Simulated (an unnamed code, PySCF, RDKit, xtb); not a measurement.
# Solving Si2H3ClO2, step by step

Given the formula Si2H3ClO2 and nothing else, which arrangement of the atoms is the most stable in the gas at 298.15 K, and what are its properties?

The funnel: GFN2-xTB relaxations, single points with a density functional, relaxations at B3LYP/6-31G*, harmonic vibrations, and a last energy at a higher level. All values are calculated.

7 further runs of the same task are left out: 7 set aside as unsound or not needed.

## 1. Possible bonding patterns

A program enumerates the bonding patterns with one Lewis structure each (two rings at most, one unusual centre or charged pair), with their diastereomers. O–O, O–halogen and N–halogen bonds and N–N–N chains are not drawn. That gives 44 candidates.

c037 O=[SiH][Si@H](O)Cl; c055 O/[Si](Cl)=[Si-]/[OH2+]; c058 O=[SiH][OH+][SiH-]Cl; c059 O[Si][Si@H](O)Cl; c066 O/[SiH]=[Si](/O)Cl; c074 O=[Si](Cl)O[SiH3]; c084 [OH2+][Si-]1O[Si@@H]1Cl; c124 O[Si](O)=[SiH]Cl; c148 O[Si@H](Cl)O[SiH] (triplet); c164 O/[Si](Cl)=[O+]\[SiH2-]; c201 O[SiH2]O[Si]Cl (triplet); c224 O[SiH-]/[O+]=[SiH]/Cl; c239 O=[Si-][OH+][SiH2]Cl; c243 O[Si]O[SiH2]Cl (triplet); c258 O=[Si@H-](Cl)[SiH+]O; c333 O/[SiH]=[Si](\O)Cl; c339 O=[SiH][Si-]([OH2+])Cl; c348 O=[Si](Cl)[OH+][SiH2-]; c361 O[SiH](O)[Si]Cl; c371 O[Si@]1(Cl)O[SiH2]1; c382 O[SiH2]O[Si]Cl; c388 O[Si][Si@H](O)Cl (triplet); c420 O[Si-]1[OH+][Si@@H]1Cl; c443 O=[Si](O)[SiH2]Cl; c466 O[Si@]1(Cl)[OH+][SiH-]1; c490 O[Si@@H]1O[Si@@H]1Cl; c507 O[Si](O)([SiH])Cl (triplet); c522 O/[Si](Cl)=[O+]/[SiH2-]; c574 O[Si@H]1O[Si@@H]1Cl; c597 O[SiH](O)[Si]Cl (triplet); c621 O=[Si@-](O)([SiH2+])Cl; c622 O[Si@H](Cl)O[SiH]; c648 O[Si](O)([SiH])Cl; c660 O=[SiH]O[SiH2]Cl; c685 O[SiH-]/[O+]=[SiH]\Cl; c715 Cl[Si@@H]1O[SiH-][OH+]1; c748 O[Si]O[SiH2]Cl; c752 Cl[SiH]1O[SiH2]O1; c820 O/[Si](Cl)=[Si-]\[OH2+]; c821 Cl[Si-]1O[SiH2][OH+]1; and 4 more.

Candidates are built by distance geometry, with a force field where one applies, in up to four conformers (letters a to d). 5 starts with atoms placed at random are added, to find patterns that the rules miss.

## 2. First filter: tight binding

All 89 starts are relaxed the same way. One of them, c124a (enumerated, embedded by distance geometry and MMFF94), in full:

Input file start.xyz:

```xyz
8
c124a
Cl     0.781295     0.148773    -3.517538
O     -1.101623     0.923710    -0.191097
O      0.293530    -0.720655     1.375922
Si    -0.232722    -0.525546    -0.150353
Si     1.465324    -0.496564    -1.683294
H     -1.480504     1.185244    -1.038936
H     -0.196989    -0.254219     2.055605
H      2.118757    -1.791461    -1.823031
```

Command:

```console
$ xtb start.xyz --gfn 2 --opt
```

What it wrote, shortened:

```text
* xtb version 6.7.1
[...]
          :  # basis functions                  41          :
[...]
          :  # electrons                        30          :
[...]
          :  Hamiltonian                  GFN2-xTB          :
[...]
          :  net charge                          0          :
          :  unpaired electrons                  0          :
[...]
   *** convergence criteria satisfied after 16 iterations ***
[...]
   *** GEOMETRY OPTIMIZATION CONVERGED AFTER 13 ITERATIONS ***
[...]
   *** convergence criteria satisfied after 3 iterations ***
[...]
         ::                     SUMMARY                     ::
         :::::::::::::::::::::::::::::::::::::::::::::::::::::
         :: total energy             -17.764050128368 Eh    ::
         :: gradient norm              0.000610505075 Eh/a0 ::
         :: HOMO-LUMO gap              2.117038897464 eV    ::
         ::.................................................::
         :: SCC energy               -17.851166840766 Eh    ::
         :: -> isotropic ES            0.068256228195 Eh    ::
         :: -> anisotropic ES         -0.005493837868 Eh    ::
         :: -> anisotropic XC         -0.004014320116 Eh    ::
         :: -> dispersion             -0.006449368332 Eh    ::
         :: repulsion energy           0.087116712398 Eh    ::
         :: add. restraining           0.000000000000 Eh    ::
         :: total charge              -0.000000000000 e     ::
         :::::::::::::::::::::::::::::::::::::::::::::::::::::
[...]
        15        2.0000           -0.3368063              -9.1650 (HOMO)
        16                         -0.2590065              -7.0479 (LUMO)
[...]
          | TOTAL ENERGY              -17.764050128368 Eh   |
          | GRADIENT NORM               0.000610505075 Eh/α |
          | HOMO-LUMO GAP               2.117038897464 eV   |
           -------------------------------------------------
[...]
```

## 3. What the search left

89 of the 89 relaxations converged; 11 ended on a minimum already found. 78 distinct structures remain, the lowest 22 here:

```tsv
label	start	SMILES after	spin	energy (kcal/mol)	note
c660b	drawn	O=[SiH]O[SiH2]Cl	singlet	0.0	
c660a	drawn	O=[SiH]O[SiH2]Cl	singlet	0.6	
c752a	drawn	[Cl][SiH]1[O][SiH2][O]1 ‡	singlet	6.1	
c074b	drawn	O=[Si](Cl)O[SiH3]	singlet	9.8	
c074a	drawn	O=[Si](Cl)O[SiH3]	singlet	9.8	
c748b	drawn	O[Si]O[SiH2]Cl	singlet	29.6	
c224c	drawn	O[SiH2]O[Si]Cl	singlet	30.4	bonds changed
c382b	drawn	O[SiH2]O[Si]Cl	singlet	30.5	
c748a	drawn	O[Si]O[SiH2]Cl	singlet	30.5	
c382a	drawn	O[SiH2]O[Si]Cl	singlet	30.5	
c685a	drawn	O[Si]O[SiH2]Cl	singlet	30.5	bonds changed
c382c	drawn	O[SiH2]O[Si]Cl	singlet	31.0	
c224a	drawn	O[SiH2]O[Si]Cl	singlet	31.0	bonds changed
c821a	drawn	O[SiH2]O[Si]Cl	singlet	31.2	bonds changed
c224b	drawn	O[Si@H](Cl)O[SiH]	singlet	42.7	bonds changed
c622a	drawn	O[Si@H](Cl)O[SiH]	singlet	42.7	
c443b	drawn	O=[Si](O)[SiH2]Cl	singlet	43.0	
c715a	drawn	O[Si@H](Cl)O[SiH]	singlet	43.0	bonds changed
c984c	drawn	O=[Si](Cl)[SiH2]O	singlet	43.0	
c622b	drawn	O[Si@H](Cl)O[SiH]	singlet	43.1	
c037a	drawn	O=[SiH][Si@H](O)Cl	singlet	43.3	
c715b	drawn	O[Si@H](Cl)O[SiH]	singlet	43.5	bonds changed
```

‡ marks the bonded skeleton alone, with all bonds drawn single: no Lewis structure was assigned that passes a check against the bond lengths.

GFN2-xTB has no spin polarisation, so it can't rank spin states and is rough for open shells.

## 4. Second filter: single points

A choice of the minima (the low ones first, few conformers of a pattern, up to a cap) and the lowest that fell apart get a single point at r2SCAN-D4/def2-SVP on the tight-binding geometry, and one at HF/STO-3G for comparison. The lowest singlets are also tried as triplets at the same geometry (label ending in t). The first, c660b:

Input file input.yaml:

```yaml
basis:
  gaussian:
    orbitals: def2-SVP
crystal:
  periodic: [false, false, false]
  atoms:
    - symbol: Cl
      position_ang: [-0.919379, 1.620090, -0.313701]
    - symbol: O
      position_ang: [-2.209618, -2.375288, -2.431663]
    - symbol: O
      position_ang: [-0.059265, -0.920485, -1.499570]
    - symbol: Si
      position_ang: [-0.860015, -1.744967, -2.630653]
    - symbol: Si
      position_ang: [0.065024, -0.107382, -0.099459]
    - symbol: H
      position_ang: [0.063647, -1.677277, -3.733104]
    - symbol: H
      position_ang: [-0.527332, -0.900699, 0.963306]
    - symbol: H
      position_ang: [1.496265, 0.129500, 0.011107]
hamiltonian:
  xc: r2scan
  dispersion: d4
scf:
  lower_state_search: "off"
output: {orbitals: {seedname: orbitals}}
```

Command:

```console
$ dft run input.yaml --threads 1 --pin off --max-ram 2610MiB --events-out events.jsonl --progress --plain --runs-dir runs
```

What it wrote, shortened:

```text
Warning: RAYON_NUM_THREADS=1 ignored (pool sized by the plan → 1); use --threads N
Functional definition: r2SCAN
  name "r2SCAN"
[...]
1047 factors; their error is unknown
[...]
mean field -32407.70581934 eV, -1190.9612221286 hartree, gradient 9.8e-7 eV, S^2 0.000000; 0 other end points of the search recorded, 0 dependent functions left out
reference -32407.70582860 eV, -1190.9612224689 hartree; 32, 32 occupied and 65, 65 virtual orbitals, 1047 factors
Total energy: -32407.76040963 eV, -1190.9632282848 hartree
Checks for a lower state left out: stability, starts, cluster_reference, orbital_swaps, neighbouring_geometries, increment
```

Run time: 1.6 s. Hardware: 1 thread of Intel Xeon 6975P-C (Granite Rapids), shared host.

Relative energies in kcal/mol, each column from its lowest structure that stays in one piece:

```tsv
label	SMILES	spin	GFN2-xTB	HF/STO-3G	r2SCAN-D4/def2-SVP
c752a	[Cl][SiH]1[O][SiH2][O]1 ‡	singlet	6.1	0.0	0.0
c748b	O[Si]O[SiH2]Cl	singlet	29.6	12.8	22.1
c660b	O=[SiH]O[SiH2]Cl	singlet	0.0	61.3	33.6
c660a	O=[SiH]O[SiH2]Cl	singlet	0.6	63.3	33.8
c074b	O=[Si](Cl)O[SiH3]	singlet	9.8	60.5	36.0
c074a	O=[Si](Cl)O[SiH3]	singlet	9.8	61.4	36.2
c239b	[OH][SiH2][Cl].[O][Si] ‡	singlet	52.0	57.6	53.2
c748bt	O[Si]O[SiH2]Cl	triplet	–	–	91.7
c660bt	O=[SiH]O[SiH2]Cl	triplet	–	–	148.9
c752at	[Cl][SiH]1[O][SiH2][O]1 ‡	triplet	–	–	152.3
```

‡ marks the bonded skeleton alone, with all bonds drawn single: no Lewis structure was assigned that passes a check against the bond lengths.

## 5. A second chance for lost patterns

Some ordinary bonding patterns rearranged or fell apart under GFN2-xTB. Their starts are relaxed at r2SCAN-D4/def2-SVP instead (label ending in r). The first, c371ar:

Input file input.yaml:

```yaml
crystal:
  periodic: [false, false, false]
  atoms:
    - symbol: Cl
      position_ang: [0.268131, -2.779083, -1.071451]
    - symbol: O
      position_ang: [0.117383, -0.262336, -2.659834]
    - symbol: O
      position_ang: [-0.509753, -0.182166, -0.159940]
    - symbol: Si
      position_ang: [0.605349, -0.772061, -1.208233]
    - symbol: Si
      position_ang: [0.735279, 0.566832, 0.597012]
    - symbol: H
      position_ang: [-0.865872, -0.183861, -2.803704]
    - symbol: H
      position_ang: [0.543373, 2.062231, 0.484388]
    - symbol: H
      position_ang: [0.859686, -0.005803, 1.981407]
basis:
  gaussian: {orbitals: def2-SVP}
hamiltonian: {xc: {name: r2SCAN}, dispersion: d4}
scf: {lower_state_search: off}
relax: {f_tol: 0.01}
output: {orbitals: {seedname: orbitals}}
```

Command:

```console
$ dft run input.yaml --threads 1 --pin off --max-ram 2610MiB --events-out events.jsonl --progress --plain --runs-dir runs
```

What it wrote, shortened:

```text
Warning: RAYON_NUM_THREADS=1 ignored (pool sized by the plan → 1); use --threads N
[...]
[... 2 set-up lines as earlier in the session ...]
[...]
1047 factors; their error is unknown
[...]
mean field -32406.89788232 eV, -1190.9315309911 hartree, gradient 2.2e-6 eV, S^2 0.000000; 0 other end points of the search recorded, 0 dependent functions left out
[...]
reference -32406.89789146 eV, -1190.9315313269 hartree; 32, 32 occupied and 65, 65 virtual orbitals, 1047 factors
[...]
Atom 4 at     0.704648     0.564823     0.651267 Å, force     0.000382     0.000449    -0.000030 eV/Å
Atom 5 at    -0.231600    -0.706254    -3.331358 Å, force    -0.000408     0.000685    -0.000633 eV/Å
Atom 6 at     0.748244     2.053989     0.683649 Å, force    -0.000063    -0.000605    -0.000059 eV/Å
Atom 7 at     1.185142     0.009124     1.948295 Å, force    -0.000256     0.000221    -0.000691 eV/Å
Dipole moment:     0.296755     0.026093    -0.205806 e Å
Checks for a lower state left out: stability, starts, cluster_reference, orbital_swaps, neighbouring_geometries, increment
```

Wall time 51 s (1 thread of Intel Xeon 6975P-C (Granite Rapids), shared host).

Energies at r2SCAN-D4/def2-SVP after that relaxation, from the lowest structure of the screen (which was not relaxed at this level):

```tsv
label	SMILES	spin	energy (kcal/mol)
c371ar	O[Si@]1(Cl)O[SiH2]1	singlet	36.2
```

## 6. Third filter: density-functional geometries

3 candidates are relaxed at B3LYP/6-31G* (chosen among the lowest in one piece). The first, c752a:

Input file input.yaml:

```yaml
crystal:
  periodic: [false, false, false]
  atoms:
    - {symbol: Cl, position_ang: [-2.048817, 1.317286, -0.877132]}
    - {symbol: O, position_ang: [-0.320449, -0.990860, 0.033501]}
    - {symbol: O, position_ang: [0.856053, 0.553307, -1.226946]}
    - {symbol: Si, position_ang: [-0.693993, -0.043920, -1.282999]}
    - {symbol: Si, position_ang: [1.245849, -0.409684, 0.085737]}
    - {symbol: H, position_ang: [-0.891983, -0.852583, -2.456397]}
    - {symbol: H, position_ang: [2.165906, -1.440946, -0.324188]}
    - {symbol: H, position_ang: [1.444367, 0.400544, 1.262596]}
basis:
  gaussian:
    orbitals: 6-31G_st_-spherical.json
hamiltonian:
  xc: {name: B3LYP}
scf:
  lower_state_search: "off"
relax:
  f_tol: 0.003
```

The basis set 6-31G* is read from a file made from the Basis Set Exchange's data (not shown).

Command:

```console
$ dft run input.yaml --threads 1 --pin off --max-ram 2610MiB --events-out events.jsonl --progress --plain --runs-dir runs
```

What it wrote, shortened:

```text
Warning: RAYON_NUM_THREADS=1 ignored (pool sized by the plan → 1); use --threads N
[...]
Functional definition: B3LYP
  name "B3LYP"
[...]
913 factors; integrals over basis functions are off by at most 5.1e-4 eV
[...]
mean field -32425.06282313 eV, -1191.5990802529 hartree, gradient 4.4e-6 eV, S^2 0.000000; 0 other end points of the search recorded, 0 dependent functions left out
[...]
Atom 4 at     1.247123    -0.410016     0.083709 Å, force     0.000718    -0.000330     0.000061 eV/Å
Atom 5 at    -1.058067    -0.783704    -2.528092 Å, force    -0.000268     0.000459     0.000292 eV/Å
Atom 6 at     2.292257    -1.423123    -0.182341 Å, force    -0.000329     0.000222    -0.000026 eV/Å
Atom 7 at     1.544312     0.363200     1.309567 Å, force    -0.000150     0.000082    -0.000028 eV/Å
Dipole moment:     0.275415    -0.205236     0.005603 e Å
Checks for a lower state left out: stability, starts, cluster_reference, orbital_swaps, neighbouring_geometries, increment
```

Wall time 16 s (1 thread of Intel Xeon 6975P-C (Granite Rapids), shared host).

Energy change by step (eV): 0.0000, -0.3151, -0.3318, -0.3340, -0.3344, -0.3344, -0.3344, -0.3344.

After the run. Bond lengths: Cl1–Si4 2.054 Å, O2–Si4 1.682 Å, O3–Si4 1.682 Å, O2–Si5 1.701 Å, O3–Si5 1.701 Å, Si4–H6 1.471 Å, Si5–H7 1.480 Å, Si5–H8 1.479 Å. Some angles: Cl1–Si4–O2 113.6°, Cl1–Si4–O3 113.6°, O2–Si4–O3 90.4°, Si4–O2–Si5 90.3°, Si4–O3–Si5 90.3°, O2–Si5–O3 89.1°, Cl1–Si4–H6 107.7°, O2–Si4–H6 115.6°, O3–Si4–H6 115.6°, O2–Si5–H7 113.4°.

## 7. After refinement

```tsv
label	spin	r2SCAN-D4/def2-SVP (kcal/mol)	B3LYP/6-31G*, relaxed (kcal/mol)	time
c752a	singlet	0.0	0.0	16 s
c748b	singlet	22.1	23.9	21 s
c660b	singlet	33.6	34.1	43 s
```

c752a: Bond lengths: Cl1–Si4 2.054 Å, O2–Si4 1.682 Å, O3–Si4 1.682 Å, O2–Si5 1.701 Å, O3–Si5 1.701 Å, Si4–H6 1.471 Å, Si5–H7 1.480 Å, Si5–H8 1.479 Å. Some angles: Cl1–Si4–O2 113.6°, Cl1–Si4–O3 113.6°, O2–Si4–O3 90.4°, Si4–O2–Si5 90.3°, Si4–O3–Si5 90.3°, O2–Si5–O3 89.1°, Cl1–Si4–H6 107.7°, O2–Si4–H6 115.6°, O3–Si4–H6 115.6°, O2–Si5–H7 113.4°.

c748b: Bond lengths: O2–Si4 1.661 Å, O3–Si4 1.690 Å, Cl1–Si5 2.095 Å, O3–Si5 1.638 Å, O2–H6 0.973 Å, Si5–H7 1.477 Å, Si5–H8 1.477 Å. Angles: O2–Si4–O3 103.2°, Si4–O3–Si5 156.8°, Cl1–Si5–O3 109.7°, Si4–O2–H6 120.5°, Cl1–Si5–H7 106.6°, Cl1–Si5–H8 106.6°, O3–Si5–H7 110.6°, O3–Si5–H8 110.6°, H7–Si5–H8 112.5°.

c660b: Bond lengths: O2–Si4 1.525 Å, O3–Si4 1.633 Å, Cl1–Si5 2.066 Å, O3–Si5 1.664 Å, Si4–H6 1.473 Å, Si5–H7 1.476 Å, Si5–H8 1.475 Å. Angles: O2–Si4–O3 127.5°, Si4–O3–Si5 143.8°, Cl1–Si5–O3 109.1°, O2–Si4–H6 126.4°, O3–Si4–H6 106.1°, Cl1–Si5–H7 108.3°, Cl1–Si5–H8 108.2°, O3–Si5–H7 110.8°, O3–Si5–H8 107.1°, H7–Si5–H8 113.1°.

## 8. Vibrations and thermal terms

The lowest few in one piece go on as finalists. Harmonic vibrations at B3LYP/6-31G* test each finalist and give the zero-point energy and the thermal terms. The first, c752a:

Input file input.yaml:

```yaml
basis:
  gaussian:
    orbitals: 6-31G_st_-spherical.json
crystal:
  periodic: [false, false, false]
  atoms:
    - {symbol: Cl, position_ang: [-2.133256, 1.338685, -0.929687]}
    - {symbol: O, position_ang: [-0.333069, -1.038443, 0.029601]}
    - {symbol: O, position_ang: [0.880273, 0.554324, -1.269194]}
    - {symbol: Si, position_ang: [-0.682639, -0.067779, -1.299391]}
    - {symbol: Si, position_ang: [1.247123, -0.410016, 0.083709]}
    - {symbol: H, position_ang: [-1.058067, -0.783704, -2.528092]}
    - {symbol: H, position_ang: [2.292257, -1.423123, -0.182341]}
    - {symbol: H, position_ang: [1.544312, 0.363200, 1.309567]}
phonons: {}
scf:
  lower_state_search: "off"
hamiltonian:
  xc: {name: B3LYP}
```

The basis set 6-31G* is read from a file made from the Basis Set Exchange's data (not shown).

Command:

```console
$ dft run input.yaml --threads 1 --pin off --max-ram 2610MiB --events-out events.jsonl --progress --plain --runs-dir runs
```

What it wrote, shortened:

```text
Warning: RAYON_NUM_THREADS=1 ignored (pool sized by the plan → 1); use --threads N
[... 2 set-up lines as earlier in the session ...]
[...]
912 factors; integrals over basis functions are off by at most 5.9e-4 eV
[...]
mean field -32425.39725028 eV, -1191.6113702241 hartree, gradient 4.5e-6 eV, S^2 0.000000; 0 other end points of the search recorded, 0 dependent functions left out
[...]
Atom 6 at     2.292257    -1.423123    -0.182341 Å, force    -0.000324     0.000217    -0.000030 eV/Å
Atom 7 at     1.544312     0.363200     1.309567 Å, force    -0.000150     0.000087    -0.000022 eV/Å
Dipole moment:     0.275416    -0.205235     0.005602 e Å
Vibrations: 126.16 192.87 316.46 516.49 593.99 612.23 640.77 710.03 716.96 813.02 832.14 859.73 893.76 981.03 1031.28 2293.93 2303.71 2341.89 cm⁻¹, zero-point energy 1.040007 eV
Checks for a lower state left out: stability, starts, cluster_reference, orbital_swaps, neighbouring_geometries, increment
```

Run time: 87 s. Hardware: 1 thread of Intel Xeon 6975P-C (Granite Rapids), shared host.

## 9. Zero-point energy and free-energy terms

At 298.15 K and 1 atm, ideal gas, rigid rotor and harmonic oscillator:

```tsv
label	SMILES	spin	point group	lowest mode (cm⁻¹)	zero-point (kcal/mol)	G − E (kcal/mol)
c752a	[Cl][SiH]1[O][SiH2][O]1 ‡	singlet	Cs	126	24.0	5.0
c748b	O[Si]O[SiH2]Cl	singlet	Cs	47	24.0	3.1
c660b	O=[SiH]O[SiH2]Cl	singlet	C1	16	22.9	1.0
```

Chiral structures get −RT ln 2 for their mirror image.

‡ marks the bonded skeleton alone, with all bonds drawn single: no Lewis structure was assigned that passes a check against the bond lengths.

## 10. Energies at the top level

Single points at CCSD(T)/def2-SVP + MP2/def2-TZVPP - MP2/def2-SVP on the refined geometries decide the order.

c752a, CCSD(T)/def2-SVP:

input.yaml, as its differences from that of step 8:

```diff
@@ -1,4 +1 @@
-basis:
-  gaussian:
-    orbitals: 6-31G_st_-spherical.json
 crystal:
@@ -14,6 +11,9 @@
     - {symbol: H, position_ang: [1.544312, 0.363200, 1.309567]}
-phonons: {}
-scf:
-  lower_state_search: "off"
-hamiltonian:
-  xc: {name: B3LYP}
+basis:
+  gaussian:
+    orbitals: def2-SVP
+magnetization:
+  spin_polarized: false
+correlation:
+  method: ccsd_t
+  frozen_orbitals: {H: 0, Cl: 5, Si: 5, O: 1}
```

Command:

```console
$ dft run input.yaml --threads 1 --pin off --max-ram 2610MiB --events-out events.jsonl --progress --plain --runs-dir runs
```

What it wrote, shortened:

```text
Warning: RAYON_NUM_THREADS=1 ignored (pool sized by the plan → 1); use --threads N
Functional definition: HF
  name "HF"
[...]
895 factors; integrals over basis functions are off by at most 1.1e-3 eV
[...]
mean field -32343.05367189 eV, -1188.5852995327 hartree, gradient 1.4e-6 eV, S^2 0.000000; 0 other end points of the search recorded, 0 dependent functions left out
17 core orbitals not correlated: weight in the atoms' cores, before any rotation towards them, 1.000 or more for the frozen orbitals, at most 0.000 for the correlated occupied ones
reference -32343.05367189 eV, -1188.5852995327 hartree; 15, 15 occupied and 65, 65 virtual orbitals, 895 factors
second order -18.49041292 eV of doubles, -0.00000000 eV of singles
cycle   1  -18.86623068 eV  change   -3.8e-1 eV  update   1.1e-1
[...]
cycle   9  -19.46913275 eV  change   -1.3e-5 eV  update   1.8e-5
perturbative correction -0.48180648 eV, -0.0177060615 hartree
Total energy: -32363.00461111 eV, -1189.3184830260 hartree
```

Wall time 5.1 s (1 thread of Intel Xeon 6975P-C (Granite Rapids), shared host).

## 11. c752a at MP2/def2-TZVPP

Input file input.yaml:

```yaml
crystal:
  periodic: [false, false, false]
  atoms:
    - symbol: Cl
      position_ang: [-2.133256, 1.338685, -0.929687]
    - symbol: O
      position_ang: [-0.333069, -1.038443, 0.029601]
    - symbol: O
      position_ang: [0.880273, 0.554324, -1.269194]
    - symbol: Si
      position_ang: [-0.682639, -0.067779, -1.299391]
    - symbol: Si
      position_ang: [1.247123, -0.410016, 0.083709]
    - symbol: H
      position_ang: [-1.058067, -0.783704, -2.528092]
    - symbol: H
      position_ang: [2.292257, -1.423123, -0.182341]
    - symbol: H
      position_ang: [1.544312, 0.363200, 1.309567]
basis:
  gaussian: {orbitals: def2-TZVPP}
correlation: {method: mp2, frozen_orbitals: {H: 0, Cl: 5, Si: 5, O: 1}}
```

Command:

```console
$ dft run input.yaml --threads 1 --pin off --max-ram 2610MiB --events-out events.jsonl --progress --plain --runs-dir runs
```

What it wrote, shortened:

```text
Warning: RAYON_NUM_THREADS=1 ignored (pool sized by the plan → 1); use --threads N
[... 2 set-up lines as earlier in the session ...]
[...]
1370 factors; integrals over basis functions are off by at most 9.0e-4 eV
[...]
mean field -32358.83661272 eV, -1189.1653119102 hartree, gradient 4.6e-6 eV, S^2 0.000000; 0 other end points of the search recorded, 0 dependent functions left out
17 core orbitals not correlated: weight in the atoms' cores, before any rotation towards them, 1.000 or more for the frozen orbitals, at most 0.000 for the correlated occupied ones
reference -32358.83661272 eV, -1189.1653119102 hartree; 15, 15 occupied and 198, 198 virtual orbitals, 1370 factors
second order -24.07505513 eV of doubles, -0.00000000 eV of singles
Total energy: -32382.91166785 eV, -1190.0500538677 hartree
```

Run time: 5.7 s. Hardware: 1 thread of Intel Xeon 6975P-C (Granite Rapids), shared host.

(Continued in part 2 of 2.)
